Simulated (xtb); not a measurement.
# CH6O2SeSi (SMILES CO[SiH](O)[SeH]) at GFN2-xTB

Wanted: an optimisation with harmonic vibrations of CH6O2SeSi. 

The calculation is run with xtb 6.7.1.

17 further runs of the same task are left out: 17 set aside as unsound or not needed.

**1. The molecule**

CH6O2SeSi has 11 atoms, charge 0, and is taken as a singlet. As SMILES, `CO[SiH](O)[SeH]`. Geometry: a GFN2-xTB relaxation, a rough one for these elements and not checked as a minimum. This is one conformer, not always the lowest. The run starts from this shape.

Bond lengths: C1–O2 1.396 Å, O2–Si3 1.605 Å, Si3–O4 1.611 Å, Si3–Se5 2.309 Å, C1–H6 1.092 Å, C1–H7 1.094 Å, C1–H8 1.090 Å, Si3–H9 1.453 Å, O4–H10 0.952 Å, Se5–H11 1.432 Å. Some angles: C1–O2–Si3 128.3°, O2–Si3–O4 100.9°, O2–Si3–Se5 110.6°, O4–Si3–Se5 111.5°, O2–C1–H6 110.3°, O2–C1–H7 111.1°, O2–C1–H8 107.9°, O2–Si3–H9 115.2°, O4–Si3–H9 114.2°, Se5–Si3–H9 104.6°.

**2. An optimisation with harmonic vibrations at GFN2-xTB**

The input, xcontrol:

```
$chrg 0
$spin 0
$end
```

The input, mol.xyz:

```xyz
11

C     -1.686320    -0.015810     0.696590
O     -0.304460     0.015680     0.894850
Si     0.835000     0.512200    -0.120470
O      2.162300     0.009660     0.640970
Se     0.598410    -0.515840    -2.174260
H     -2.114500     0.977210     0.848920
H     -1.931860    -0.354490    -0.313930
H     -2.112770    -0.708220     1.422520
H      0.822100     1.934010    -0.418950
H      3.003140    -0.003930     0.194360
H      0.728950    -1.850470    -1.670610
```

Launch:

```bash
$ xtb mol.xyz --ohess vtight --input xcontrol | tee mol.out
```

Log:

```text
* xtb version 6.7.1
   ID    Z sym.   atoms
    1    6 C      1
    2    8 O      2, 4
    3   14 Si     3
    4   34 Se     5
    5    1 H      6-11

           -------------------------------------------------
          |                Calculation Setup                |
           -------------------------------------------------

          program call               : xtb mol.xyz --ohess vtight --input xcontrol
          coordinate file            : mol.xyz
          omp threads                :                     1

           -------------------------------------------------
          |                 G F N 2 - x T B                 |
           -------------------------------------------------

      * Hamiltonian:
        H0-scaling (s, p, d)           1.850000    2.230000    2.230000
        zeta-weighting                 0.500000
      * Dispersion:
        s8                             2.700000
        a1                             0.520000
        a2                             5.000000
        s9                             5.000000
      * Repulsion:
        kExp                           1.500000    1.000000
        rExp                           1.000000
      * Coulomb:
        alpha                          2.000000
        third order                    shell-resolved
        anisotropic                    true
        a3                             3.000000
        a5                             4.000000
        cn-shift                       1.200000
        cn-exp                         4.000000
        max-rad                        5.000000

          ...................................................
          :                      SETUP                      :
          :.................................................:
          :  # basis functions                  38          :
          :  # atomic orbitals                  36          :
          :  # shells                           18          :
          :  # electrons                        32          :
          :  max. iterations                   250          :
          :  Hamiltonian                  GFN2-xTB          :
          :  restarted?                      false          :
          :  GBSA solvation                  false          :
          :  PC potential                    false          :
          :  electronic temp.          300.0000000     K    :
          :  accuracy                    1.0000000          :
          :  -> integral cutoff          0.2500000E+02      :
          :  -> integral neglect         0.1000000E-07      :
          :  -> SCF convergence          0.1000000E-05 Eh   :
          :  -> wf. convergence          0.1000000E-03 e    :
          :  Broyden damping             0.4000000          :
          :  net charge                          0          :
          :  unpaired electrons                  0          :
          ...................................................

 iter      E             dE          RMSdq      gap      omega  full diag
   1    -18.3891708 -0.183892E+02  0.865E+00    5.37       0.0  T
   2    -18.4674454 -0.782746E-01  0.503E+00    4.99       1.0  T
   3    -18.4670361  0.409254E-03  0.282E+00    4.96       1.0  T
[... 8 lines of this table left out ...]
  12    -18.4794211 -0.342375E-10  0.540E-04    4.86      55.8  T

   *** convergence criteria satisfied after 12 iterations ***

         #    Occupation            Energy/Eh            Energy/eV
      -------------------------------------------------------------
         1        2.0000           -0.8104068             -22.0523
       ...           ...                  ...                  ...
        10        2.0000           -0.5058643             -13.7653
        11        2.0000           -0.4902446             -13.3402
        12        2.0000           -0.4668265             -12.7030
[... 8 lines of this table left out ...]
        21                         -0.0593942              -1.6162
       ...                                ...                  ...
        36                          1.1352588              30.8920
      -------------------------------------------------------------
                  HL-Gap            0.1787197 Eh            4.8632 eV
             Fermi-level           -0.2876914 Eh           -7.8285 eV

 SCC (total)                   0 d,  0 h,  0 min,  0.007 sec
 SCC setup                      ...        0 min,  0.000 sec (  1.158%)
 Dispersion                     ...        0 min,  0.000 sec (  0.541%)
 classical contributions        ...        0 min,  0.000 sec (  0.231%)
 integral evaluation            ...        0 min,  0.001 sec ( 15.889%)
 iterations                     ...        0 min,  0.003 sec ( 50.705%)
 molecular gradient             ...        0 min,  0.002 sec ( 30.348%)
 printout                       ...        0 min,  0.000 sec (  1.013%)

[... 3 lines left out ...]
         :: total energy             -18.350653591769 Eh    ::
[... 39 lines left out ...]
          :   energy convergence         0.1000000E-06 Eh   :
          :   grad. convergence          0.2000000E-03 Eh/α :
[... 26 lines left out ...]
 * total energy  :   -18.3506536 Eh     change       -0.3616734E-09 Eh
[... 17 lines left out ...]
 * total energy  :   -18.3506550 Eh     change       -0.1433670E-05 Eh
[... 17 lines left out ...]
 * total energy  :   -18.3506569 Eh     change       -0.1911600E-05 Eh
[... 17 lines left out ...]
 * total energy  :   -18.3506590 Eh     change       -0.2019974E-05 Eh
[... 17 lines left out ...]
 * total energy  :   -18.3506610 Eh     change       -0.2017680E-05 Eh
[... 17 lines left out ...]
 * total energy  :   -18.3506631 Eh     change       -0.2080989E-05 Eh
[... 17 lines left out ...]
 * total energy  :   -18.3506653 Eh     change       -0.2220558E-05 Eh
[... 17 lines left out ...]
 * total energy  :   -18.3506675 Eh     change       -0.2247389E-05 Eh
[... 17 lines left out ...]
 * total energy  :   -18.3506697 Eh     change       -0.2204448E-05 Eh
[... 17 lines left out ...]
 * total energy  :   -18.3506720 Eh     change       -0.2298467E-05 Eh
[... 17 lines left out ...]
 * total energy  :   -18.3506747 Eh     change       -0.2625953E-05 Eh
[... 18 lines left out ...]
 * total energy  :   -18.3506779 Eh     change       -0.3279938E-05 Eh
[... 18 lines left out ...]
 * total energy  :   -18.3506813 Eh     change       -0.3320494E-05 Eh
[... 16 lines left out ...]
 * total energy  :   -18.3506833 Eh     change       -0.2094515E-05 Eh
[... 18 lines left out ...]
 * total energy  :   -18.3506851 Eh     change       -0.1713065E-05 Eh
[... 18 lines left out ...]
 * total energy  :   -18.3506863 Eh     change       -0.1228198E-05 Eh
[... 16 lines left out ...]
 * total energy  :   -18.3506870 Eh     change       -0.6878980E-06 Eh
[... 17 lines left out ...]
 * total energy  :   -18.3506875 Eh     change       -0.4858906E-06 Eh
[... 18 lines left out ...]
 * total energy  :   -18.3506877 Eh     change       -0.2265525E-06 Eh
[... 16 lines left out ...]
 * total energy  :   -18.3506878 Eh     change       -0.1578031E-06 Eh
[... 27 lines left out ...]
 * total energy  :   -18.3506879 Eh     change       -0.8048979E-07 Eh
[... 4 lines left out ...]
   *** GEOMETRY OPTIMIZATION CONVERGED AFTER 21 ITERATIONS ***
[... 2 lines left out ...]
 total energy gain   :        -0.0000343 Eh       -0.0215 kcal/mol
[... 15 lines left out ...]
 final structure:
[... 36 lines left out ...]
          |                Final Singlepoint                |
[... 18 lines left out ...]
          :  -> SCF convergence          0.1000000E-05 Eh   :
          :  -> wf. convergence          0.1000000E-03 e    :
[... 10 lines left out ...]
   *** convergence criteria satisfied after 3 iterations ***
[... 28 lines left out ...]
         :: total energy             -18.350687927774 Eh    ::
[... 85 lines left out ...]
molecular dipole:
[... 22 lines left out ...]
     #   Z          #   Z                                           value/Å
     1   6 C        2   8 O                                       1.3960640
     2   8 O        3  14 Si                                      1.6057708
     3  14 Si       4   8 O                                       1.6100628 (max)
     1   6 C        6   1 H                                       1.0919676
     1   6 C        7   1 H                                       1.0939040
     1   6 C        8   1 H                                       1.0901324
     3  14 Si       9   1 H                                       1.4526619
     4   8 O       10   1 H                                       0.9523716 (min)
     5  34 Se      11   1 H                                       1.4326888

 * 6 distinct bonds (by element types)

   Z      Z             #   av. dist./Å        max./Å        min./Å
   1 H    6 C           3     1.0920013     1.0939040     1.0901324
   1 H    8 O           1     0.9523716     0.9523716     0.9523716
   6 C    8 O           1     1.3960640     1.3960640     1.3960640
   1 H   14 Si          1     1.4526619     1.4526619     1.4526619
   8 O   14 Si          2     1.6079168     1.6100628     1.6057708
   1 H   34 Se          1     1.4326888     1.4326888     1.4326888

           -------------------------------------------------
          |               Frequency Printout                |
           -------------------------------------------------
 projected vibrational frequencies (cm⁻¹)
eigval :       -0.00    -0.00    -0.00     0.00     0.00     0.00
eigval :       36.72    78.91   110.64   135.77   165.13   204.92
eigval :      241.48   315.45   345.49   559.36   685.32   696.25
eigval :      758.40   823.54   945.33  1132.37  1138.04  1180.56
eigval :     1419.48  1475.12  1481.52  2097.77  2334.50  2940.76
eigval :     2967.05  2998.98  3685.16
 reduced masses (amu)
   1: 53.32   2: 61.52   3: 27.40   4: 25.05   5: 20.89   6: 49.59   7:  6.18   8: 17.19
   9:  2.22  10: 16.76  11: 14.35  12: 17.04  13: 19.43  14: 17.19  15: 33.55  16:  3.86
  17:  2.19  18:  2.41  19:  8.33  20: 13.58  21: 19.83  22:  3.93  23:  5.69  24: 13.45
  25:  2.41  26:  1.56  27:  1.54  28:  1.97  29:  1.86  30:  1.79  31:  1.67  32:  1.64
  33:  1.90
 IR intensities (km·mol⁻¹)
   1:  0.29   2:  0.22   3:  0.17   4:  0.13   5:  0.15   6:  0.00   7: 28.17   8:  1.10
   9:  0.78  10:  2.74  11: 32.92  12:104.24  13:  8.33  14:  8.64  15: 91.12  16: 49.52
  17:104.04  18:138.25  19: 97.37  20:451.59  21:172.75  22:  7.68  23: 35.21  24:211.12
  25:  3.17  26:  2.16  27:  3.59  28:348.08  29:244.11  30: 28.96  31: 32.08  32: 18.62
  33: 47.39
 Raman intensities (Ä⁴*amu⁻¹)
   1:  0.00   2:  0.00   3:  0.00   4:  0.00   5:  0.00   6:  0.00   7:  0.00   8:  0.00
   9:  0.00  10:  0.00  11:  0.00  12:  0.00  13:  0.00  14:  0.00  15:  0.00  16:  0.00
  17:  0.00  18:  0.00  19:  0.00  20:  0.00  21:  0.00  22:  0.00  23:  0.00  24:  0.00
  25:  0.00  26:  0.00  27:  0.00  28:  0.00  29:  0.00  30:  0.00  31:  0.00  32:  0.00
  33:  0.00
 output can be read by thermo (or use thermo option).
 writing <g98.out> molden fake output.
 recommended (thermochemical) frequency scaling factor: 1.0
           -------------------------------------------------
          |             Thermodynamic Functions             |
           -------------------------------------------------

c1  symmetry found (for desy threshold:  0.10E+00) used in thermo

          ...................................................
          :                      SETUP                      :
          :.................................................:
          :  # frequencies                          27      :
          :  # imaginary freq.                       0      :
          :  linear?                             false      :
          :  only rotor calc.                    false      :
          :  symmetry                               c1      :
          :  rotational number                       1      :
          :  scaling factor                  1.0000000      :
          :  rotor cutoff                   50.0000000 cm⁻¹ :
          :  imag. cutoff                  -20.0000000 cm⁻¹ :
          :.................................................:

    mode    ω/cm⁻¹     T·S(HO)/kcal·mol⁻¹    T·S(FR)/kcal·mol⁻¹   T·S(vib)
   ------------------------------------------------------------------------
       1     36.72    -1.61853 ( 22.54%)    -1.14755 ( 77.46%)    -1.25368
       2     78.91    -1.16810 ( 86.12%)    -0.92117 ( 13.88%)    -1.13382
       3    110.64    -0.97126 ( 96.00%)    -0.82110 (  4.00%)    -0.96525
       4    135.77    -0.85348 ( 98.19%)    -0.76049 (  1.81%)    -0.85180
       5    165.13    -0.74246 ( 99.17%)    -0.70253 (  0.83%)    -0.74212
       6    204.92    -0.62267 ( 99.65%)    -0.63859 (  0.35%)    -0.62272
       7    241.48    -0.53426 ( 99.82%)    -0.58997 (  0.18%)    -0.53436
   ------------------------------------------------------------------------

   temp. (K)  partition function   enthalpy   heat capacity  entropy
                                   cal/mol     cal/K/mol   cal/K/mol   J/K/mol
 298.15  VIB   803.                 3867.509     21.142     24.899
         ROT  0.348E+06              888.752      2.981     28.341
         INT  0.280E+09             4756.261     24.123     53.240
         TR   0.191E+28             1481.254      4.968     41.046
         TOT                        6237.5150    29.0913    94.2859   394.4921

       T/K    H(0)-H(T)+PV         H(T)/Eh          T*S/Eh         G(T)/Eh
   ------------------------------------------------------------------------
    298.15    0.994011E-02    0.804586E-01    0.447983E-01    0.356604E-01
   ------------------------------------------------------------------------

         :::::::::::::::::::::::::::::::::::::::::::::::::::::
         ::                  THERMODYNAMIC                  ::
         :::::::::::::::::::::::::::::::::::::::::::::::::::::
         :: total free energy         -18.315027561296 Eh   ::
         ::.................................................::
         :: total energy              -18.350687927776 Eh   ::
         :: zero point energy           0.070518512448 Eh   ::
         :: G(RRHO) w/o ZPVE           -0.034858145969 Eh   ::
         :: G(RRHO) contrib.            0.035660366479 Eh   ::
         :::::::::::::::::::::::::::::::::::::::::::::::::::::

optimized geometry written to: xtbopt.xyz

           -------------------------------------------------
          | TOTAL ENERGY              -18.350687927776 Eh   |
          | TOTAL ENTHALPY            -18.270229302430 Eh   |
          | TOTAL FREE ENERGY         -18.315027561296 Eh   |
          | GRADIENT NORM               0.000057096938 Eh/α |
          | HOMO-LUMO GAP               4.865005625937 eV   |
           -------------------------------------------------

------------------------------------------------------------------------
------------------------------------------------------------------------
 total:
 * wall-time:     0 d,  0 h,  0 min,  0.474 sec
 *  cpu-time:     0 d,  0 h,  0 min,  0.474 sec
 * ratio c/w:     1.000 speedup
 SCF:
 * wall-time:     0 d,  0 h,  0 min,  0.007 sec
 *  cpu-time:     0 d,  0 h,  0 min,  0.007 sec
 * ratio c/w:     1.000 speedup
 ANC optimizer:
 * wall-time:     0 d,  0 h,  0 min,  0.115 sec
 *  cpu-time:     0 d,  0 h,  0 min,  0.115 sec
 * ratio c/w:     1.000 speedup
 analytical hessian:
 * wall-time:     0 d,  0 h,  0 min,  0.343 sec
 *  cpu-time:     0 d,  0 h,  0 min,  0.343 sec
 * ratio c/w:     1.000 speedup
```

Standard error:

```text
normal termination of xtb
```

Wall time 0.49 s (1 thread of Intel Xeon Platinum 8375C at 2.90GHz (Ice Lake), shared host).

**3. Summary of results**

Level: GFN2-xTB.

| quantity | value |
| --- | --- |
| total energy at the end | -18.35069 Eh |
| dipole moment | 2.02 D |
| HOMO energy | -10.27 eV |
| LUMO energy | -5.41 eV |
| HOMO–LUMO gap | 4.87 eV |
| dispersion energy | -18.48 kJ/mol |
| mean polarisability (D4 model) | 79.7 bohr³ |
| lowest harmonic wavenumber | 37 cm⁻¹ |
| highest harmonic wavenumber | 3685 cm⁻¹ |
| zero-point energy | 185.1 kJ/mol |

At the final geometry: Bond lengths: C1–O2 1.396 Å, O2–Si3 1.606 Å, Si3–O4 1.610 Å, Si3–Se5 2.309 Å, C1–H6 1.092 Å, C1–H7 1.094 Å, C1–H8 1.090 Å, Si3–H9 1.453 Å, O4–H10 0.952 Å, Se5–H11 1.433 Å. Some angles: C1–O2–Si3 128.3°, O2–Si3–O4 101.2°, O2–Si3–Se5 110.0°, O4–Si3–Se5 112.0°, O2–C1–H6 110.4°, O2–C1–H7 111.1°, O2–C1–H8 107.8°, O2–Si3–H9 115.4°, O4–Si3–H9 113.6°, Se5–Si3–H9 104.8°. All 27 modes are real, so the shape is a minimum at this level. Mulliken charges run from -0.45 on Se5 to +0.61 on Si3.
